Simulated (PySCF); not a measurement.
# H₄OSeSi: core binding energies at several levels of theory, part 2 of 2

PySCF 2.14.0. Atoms count from 0. Earlier steps stand in the parts before.

**8. Core holes by ΔSCF: SCAN, X2C**

Job settings and geometry (Å):

```
{"job": {"kind": "xps", "basis": "pcX-1"}, "charge": 0, "multiplicity": 1}
O     -1.086685    -0.862641     0.361283
Si    -0.153848     0.493984     0.144106
Se     1.890872     0.027342    -0.758301
H     -1.160086    -1.454350    -0.394000
H     -0.731578     1.457294    -0.838891
H     -0.037750     1.098523     1.494852
H      2.298855    -0.798528     0.389532
```

Level: delta-SCF UKS SCAN, pcX-1 on the ionised atom, pcseg-1 elsewhere, spin-free X2C.

Log:

```text
ground state, core basis on atom 0 (O), 89 functions
  cycle   1  E = -2791.05164581  |g| = 8.05e-01
  cycle   2  E = -2790.68268418  |g| = 1.59e+00
  cycle   3  E = -2791.16049147  |g| = 1.61e-01
  cycle   4  E = -2791.16634091  |g| = 7.13e-02
  cycle   5  E = -2791.16797795  |g| = 1.30e-02
  cycle   6  E = -2791.16802377  |g| = 4.00e-03
  cycle   7  E = -2791.16803032  |g| = 1.52e-03
  cycle   8  E = -2791.16803288  |g| = 3.35e-04
  E(ground) = -2791.20831491 Eh
hole in O 1s of atom 0
  cycle   1  E = -2770.56039326  |g| = 2.21e+00
  cycle   2  E = -2768.84063008  |g| = 2.48e+00
  cycle   3  E = -2771.06764242  |g| = 6.97e-01
  cycle   4  E = -2771.26653352  |g| = 3.69e-01
  cycle   5  E = -2771.35263239  |g| = 1.23e-01
  cycle   6  E = -2771.36320761  |g| = 2.84e-02
  cycle   7  E = -2771.36382105  |g| = 8.48e-03
  cycle   8  E = -2771.36387152  |g| = 2.30e-03
  cycle   9  E = -2771.36387431  |g| = 7.28e-04
  cycle  10  E = -2771.36387665  |g| = 1.83e-04
  E(ion) = -2771.40586881 Eh   <S^2> = 0.7612   hole on atom = 1.000   binding energy = 538.852 eV
ground state, core basis on atom 1 (Si), 101 functions
  cycle   1  E = -2791.26465683  |g| = 1.84e-01
  cycle   2  E = -2791.26470072  |g| = 4.11e-02
  cycle   3  E = -2791.26457187  |g| = 3.97e-02
  cycle   4  E = -2791.26481110  |g| = 1.38e-02
  cycle   5  E = -2791.26484381  |g| = 6.71e-04
  cycle   6  E = -2791.26484633  |g| = 1.74e-04
  E(ground) = -2791.26572015 Eh
hole in Si 1s of atom 1
  cycle   1  E = -2722.29488926  |g| = 4.35e+00
  cycle   2  E = -2721.92041497  |g| = 2.28e+00
  cycle   3  E = -2722.57553658  |g| = 1.00e+00
  cycle   4  E = -2723.26568152  |g| = 3.36e-01
  cycle   5  E = -2723.33775320  |g| = 1.31e-01
  cycle   6  E = -2723.34299135  |g| = 9.92e-02
  cycle   7  E = -2723.34693283  |g| = 1.34e-02
  cycle   8  E = -2723.34704712  |g| = 2.90e-03
  cycle   9  E = -2723.34705124  |g| = 1.08e-03
  cycle  10  E = -2723.34705246  |g| = 3.09e-04
  E(ion) = -2723.35671392 Eh   <S^2> = 0.7525   hole on atom = 1.000   binding energy = 1847.898 eV
hole in Si 2p of atom 1
  cycle   1  E = -2786.95402726  |g| = 1.23e+00
  cycle   2  E = -2786.49717613  |g| = 1.29e+00
  cycle   3  E = -2787.12472977  |g| = 4.33e-01
  cycle   4  E = -2787.26526180  |g| = 1.10e-01
  cycle   5  E = -2787.27011861  |g| = 8.25e-02
  cycle   6  E = -2787.27289273  |g| = 2.03e-02
  cycle   7  E = -2787.27306682  |g| = 3.44e-03
  cycle   8  E = -2787.27307442  |g| = 1.26e-03
  cycle   9  E = -2787.27307326  |g| = 3.28e-04
  E(ion) = -2787.28538792 Eh   <S^2> = 0.7520   hole on atom = 1.003   binding energy = 108.310 eV
  2p3/2 = 108.064 eV   2p1/2 = 108.687 eV
```

It took 6.6 s on 1 thread of Arm Neoverse V1, shared host; peak memory 0.44 GiB.

The holes in one table. −ε is the ground-state orbital energy:

```tsv
hole	stands for	environment	ΔSCF (eV; 2p as the shell's mean)	−ε (eV)	⟨S²⟩
O1s on O0	O0	oxygen bonded to Si, H	538.85	516.7	0.761
Si1s on Si1	Si1	silicon bonded to O, Se, 2 H	1847.90	1794.6	0.752
Si2p on Si1	Si1	silicon bonded to O, Se, 2 H	108.27	97.3	0.752
```

With the spin-orbit splitting: Si1 2p3/2 108.06, 2p1/2 108.69 eV. The table gives each 2p level as the mean over the whole 2p shell (two parts 2p3/2, one part 2p1/2), which differs a little from the single hole in the log.

**9. X-ray photoelectron lines: SCAN, X2C**

Same as in step 8 but for these lines:

```diff
@@ -1,2 +1,2 @@
-{"job": {"kind": "xps", "basis": "pcX-1"}, "charge": 0, "multiplicity": 1}
+{"job": {"kind": "xps", "basis": "def2-TZVP"}, "charge": 0, "multiplicity": 1}
 O     -1.086685    -0.862641     0.361283
```

Method: delta-SCF UKS SCAN, def2-TZVP on the ionised atom, pcseg-1 elsewhere, spin-free X2C.

Log:

```text
ground state, core basis on atom 0 (O), 96 functions
  cycle   1  E = -2791.09028975  |g| = 8.25e-01
  cycle   2  E = -2790.66340476  |g| = 1.68e+00
  cycle   3  E = -2791.20707307  |g| = 1.66e-01
  cycle   4  E = -2791.21330958  |g| = 7.67e-02
  cycle   5  E = -2791.21523465  |g| = 1.33e-02
  cycle   6  E = -2791.21528399  |g| = 3.68e-03
  cycle   7  E = -2791.21529143  |g| = 1.34e-03
  cycle   8  E = -2791.21529347  |g| = 3.16e-04
  E(ground) = -2791.25552571 Eh
hole in O 1s of atom 0
  cycle   1  E = -2770.60043245  |g| = 2.13e+00
  cycle   2  E = -2768.88163869  |g| = 2.27e+00
  cycle   3  E = -2771.03784190  |g| = 7.63e-01
  cycle   4  E = -2771.32272525  |g| = 3.14e-01
  cycle   5  E = -2771.37747083  |g| = 1.33e-01
  cycle   6  E = -2771.38952007  |g| = 2.71e-02
  cycle   7  E = -2771.39009866  |g| = 8.25e-03
  cycle   8  E = -2771.39014570  |g| = 2.31e-03
  cycle   9  E = -2771.39015000  |g| = 7.96e-04
  cycle  10  E = -2771.39015135  |g| = 2.22e-04
  E(ion) = -2771.43188277 Eh   <S^2> = 0.7611   hole on atom = 1.000   binding energy = 539.429 eV
ground state, core basis on atom 1 (Si), 98 functions
  cycle   1  E = -2791.21863468  |g| = 9.56e-02
  cycle   2  E = -2791.21546225  |g| = 1.58e-01
  cycle   3  E = -2791.22007955  |g| = 1.75e-02
  cycle   4  E = -2791.22012474  |g| = 3.66e-03
  cycle   5  E = -2791.22012924  |g| = 1.10e-03
  cycle   6  E = -2791.22013242  |g| = 2.33e-04
  E(ground) = -2791.22184039 Eh
hole in Si 1s of atom 1
  cycle   1  E = -2722.23305901  |g| = 2.95e+00
  cycle   2  E = -2721.69699150  |g| = 1.96e+00
  cycle   3  E = -2722.49414585  |g| = 9.08e-01
  cycle   4  E = -2723.13746618  |g| = 2.01e-01
  cycle   5  E = -2723.16222890  |g| = 7.94e-02
  cycle   6  E = -2723.16453587  |g| = 5.49e-02
  cycle   7  E = -2723.16581488  |g| = 9.85e-03
  cycle   8  E = -2723.16586934  |g| = 2.33e-03
  cycle   9  E = -2723.16587202  |g| = 9.07e-04
  cycle  10  E = -2723.16587400  |g| = 3.41e-04
  E(ion) = -2723.17604846 Eh   <S^2> = 0.7523   hole on atom = 1.000   binding energy = 1851.620 eV
hole in Si 2p of atom 1
  cycle   1  E = -2786.91116354  |g| = 1.18e+00
  cycle   2  E = -2786.36506629  |g| = 1.29e+00
  cycle   3  E = -2787.05619964  |g| = 4.66e-01
  cycle   4  E = -2787.22059966  |g| = 9.95e-02
  cycle   5  E = -2787.22512675  |g| = 6.72e-02
  cycle   6  E = -2787.22695553  |g| = 2.45e-02
  cycle   7  E = -2787.22720542  |g| = 3.43e-03
  cycle   8  E = -2787.22721057  |g| = 1.25e-03
  cycle   9  E = -2787.22721267  |g| = 3.46e-04
  E(ion) = -2787.24128578 Eh   <S^2> = 0.7520   hole on atom = 1.003   binding energy = 108.316 eV
  2p3/2 = 108.078 eV   2p1/2 = 108.691 eV
```

Run time: 7.6 s. Hardware: 1 thread of Arm Neoverse V1, shared host; peak memory 0.44 GiB.

The holes in one table. −ε is the ground-state orbital energy:

```tsv
hole	stands for	environment	ΔSCF (eV; 2p as the shell's mean)	−ε (eV)	⟨S²⟩
O1s on O0	O0	oxygen bonded to Si, H	539.43	516.9	0.761
Si1s on Si1	Si1	silicon bonded to O, Se, 2 H	1851.62	1795.5	0.752
Si2p on Si1	Si1	silicon bonded to O, Se, 2 H	108.28	97.3	0.752
```

With the spin-orbit splitting: Si1 2p3/2 108.08, 2p1/2 108.69 eV. The table gives each 2p level as the mean over the whole 2p shell (two parts 2p3/2, one part 2p1/2), which differs a little from the single hole in the log.

**10. X-ray photoelectron lines: SCAN, non-relativistic**

Same as in step 9 but for these lines:

```diff
@@ -1,2 +1,2 @@
-{"job": {"kind": "xps", "basis": "def2-TZVP"}, "charge": 0, "multiplicity": 1}
+{"job": {"kind": "xps", "x2c": false}, "charge": 0, "multiplicity": 1}
 O     -1.086685    -0.862641     0.361283
```

With the program's defaults for keys left out, this is: delta-SCF UKS SCAN, pcX-2 on the ionised atom, pcseg-1 elsewhere, non-relativistic.

Log:

```text
ground state, core basis on atom 0 (O), 110 functions
  cycle   1  E = -2768.45465151  |g| = 8.18e-01
  cycle   2  E = -2768.01285759  |g| = 1.70e+00
  cycle   3  E = -2768.56637333  |g| = 1.48e-01
  cycle   4  E = -2768.57077497  |g| = 7.79e-02
  cycle   5  E = -2768.57273472  |g| = 1.21e-02
  cycle   6  E = -2768.57277203  |g| = 4.82e-03
  cycle   7  E = -2768.57278168  |g| = 1.60e-03
  cycle   8  E = -2768.57278084  |g| = 3.36e-04
  E(ground) = -2768.61011044 Eh
hole in O 1s of atom 0
  cycle   1  E = -2747.97144077  |g| = 2.21e+00
  cycle   2  E = -2746.22176287  |g| = 2.52e+00
  cycle   3  E = -2748.49962762  |g| = 6.88e-01
  cycle   4  E = -2748.68546056  |g| = 3.79e-01
  cycle   5  E = -2748.77518174  |g| = 1.24e-01
  cycle   6  E = -2748.78557070  |g| = 2.97e-02
  cycle   7  E = -2748.78623258  |g| = 8.60e-03
  cycle   8  E = -2748.78628170  |g| = 2.32e-03
  cycle   9  E = -2748.78628530  |g| = 8.04e-04
  cycle  10  E = -2748.78628597  |g| = 1.80e-04
  E(ion) = -2748.82490384 Eh   <S^2> = 0.7619   hole on atom = 1.000   binding energy = 538.383 eV
ground state, core basis on atom 1 (Si), 121 functions
  cycle   1  E = -2768.58530085  |g| = 6.94e-02
  cycle   2  E = -2768.58351401  |g| = 1.18e-01
  cycle   3  E = -2768.58610290  |g| = 9.46e-03
  cycle   4  E = -2768.58611456  |g| = 4.64e-03
  cycle   5  E = -2768.58611957  |g| = 1.10e-03
  cycle   6  E = -2768.58612028  |g| = 1.56e-04
  E(ground) = -2768.58581733 Eh
hole in Si 1s of atom 1
  cycle   1  E = -2699.78609391  |g| = 4.32e+00
  cycle   2  E = -2699.26602086  |g| = 2.35e+00
  cycle   3  E = -2699.98466187  |g| = 1.06e+00
  cycle   4  E = -2700.74889758  |g| = 3.50e-01
  cycle   5  E = -2700.82749625  |g| = 1.07e-01
  cycle   6  E = -2700.83055043  |g| = 8.97e-02
  cycle   7  E = -2700.83393973  |g| = 1.80e-02
  cycle   8  E = -2700.83409619  |g| = 2.93e-03
  cycle   9  E = -2700.83410307  |g| = 1.28e-03
  cycle  10  E = -2700.83410286  |g| = 3.88e-04
  E(ion) = -2700.84104006 Eh   <S^2> = 0.7525   hole on atom = 1.000   binding energy = 1843.429 eV
hole in Si 2p of atom 1
  cycle   1  E = -2764.27933662  |g| = 1.23e+00
  cycle   2  E = -2763.73916461  |g| = 1.36e+00
  cycle   3  E = -2764.44448034  |g| = 4.52e-01
  cycle   4  E = -2764.59300820  |g| = 1.13e-01
  cycle   5  E = -2764.59908188  |g| = 7.03e-02
  cycle   6  E = -2764.60097287  |g| = 2.76e-02
  cycle   7  E = -2764.60127998  |g| = 4.14e-03
  cycle   8  E = -2764.60129077  |g| = 1.39e-03
  cycle   9  E = -2764.60129285  |g| = 4.37e-04
  E(ion) = -2764.61228672 Eh   <S^2> = 0.7523   hole on atom = 1.003   binding energy = 108.125 eV
  2p3/2 = 107.886 eV   2p1/2 = 108.504 eV
```

Run time: 8.2 s. Hardware: 1 thread of Arm Neoverse V1, shared host; peak memory 0.44 GiB.

Binding energies by hole, beside the orbital energy of the ground state; the difference holds orbital relaxation and, for a density functional, its self-interaction error:

```tsv
hole	stands for	environment	ΔSCF (eV; 2p as the shell's mean)	−ε (eV)	⟨S²⟩
O1s on O0	O0	oxygen bonded to Si, H	538.38	516.6	0.762
Si1s on Si1	Si1	silicon bonded to O, Se, 2 H	1843.43	1790.3	0.753
Si2p on Si1	Si1	silicon bonded to O, Se, 2 H	108.09	97.3	0.752
```

With the spin-orbit splitting: Si1 2p3/2 107.89, 2p1/2 108.50 eV. The table gives each 2p level as the mean over the whole 2p shell (two parts 2p3/2, one part 2p1/2), which differs a little from the single hole in the log.

**11. Outcome**

The summary covers parts 1 to 2.

| quantity | value |
| --- | --- |
| point group | C1 |
| rotational constants (main isotopes) | 17.28, 2.36, 2.17 GHz |
| O1s binding energies, SCAN/pcX-2 | O0 538.76 eV |
| Si1s binding energies, SCAN/pcX-2 | Si1 1847.77 eV |
| Si2p binding energies, SCAN/pcX-2 | Si1 108.04 eV |
| O1s binding energies, B3LYP/pcX-2 | O0 538.54 eV |
| Si1s binding energies, B3LYP/pcX-2 | Si1 1846.42 eV |
| Si2p binding energies, B3LYP/pcX-2 | Si1 107.99 eV |
| O1s binding energies, PBE0/pcX-2 | O0 538.03 eV |
| Si1s binding energies, PBE0/pcX-2 | Si1 1845.61 eV |
| Si2p binding energies, PBE0/pcX-2 | Si1 107.68 eV |
| O1s binding energies, PBE/pcX-2 | O0 537.71 eV |
| Si1s binding energies, PBE/pcX-2 | Si1 1844.34 eV |
| Si2p binding energies, PBE/pcX-2 | Si1 107.25 eV |
| O1s binding energies, HF/pcX-2 | O0 538.21 eV |
| Si1s binding energies, HF/pcX-2 | Si1 1848.91 eV |
| Si2p binding energies, HF/pcX-2 | Si1 107.68 eV |
| O1s binding energies, SCAN/pcX-1 | O0 538.85 eV |
| Si1s binding energies, SCAN/pcX-1 | Si1 1847.90 eV |
| Si2p binding energies, SCAN/pcX-1 | Si1 108.27 eV |
| O1s binding energies, SCAN/def2-TZVP | O0 539.43 eV |
| Si1s binding energies, SCAN/def2-TZVP | Si1 1851.62 eV |
| Si2p binding energies, SCAN/def2-TZVP | Si1 108.28 eV |
| O1s binding energies, SCAN/pcX-2, non-relativistic | O0 538.38 eV |
| Si1s binding energies, SCAN/pcX-2, non-relativistic | Si1 1843.43 eV |
| Si2p binding energies, SCAN/pcX-2, non-relativistic | Si1 108.09 eV |

In words: Single values in the summary come from the first run of each kind that ended normally (SCAN/pcX-2), which need not be the best level. The optimisation took 4 steps and gained 0.124 eV; among the close pairs (by a distance rule), O0–Si1 changed most, from 1.618 to 1.661 Å.
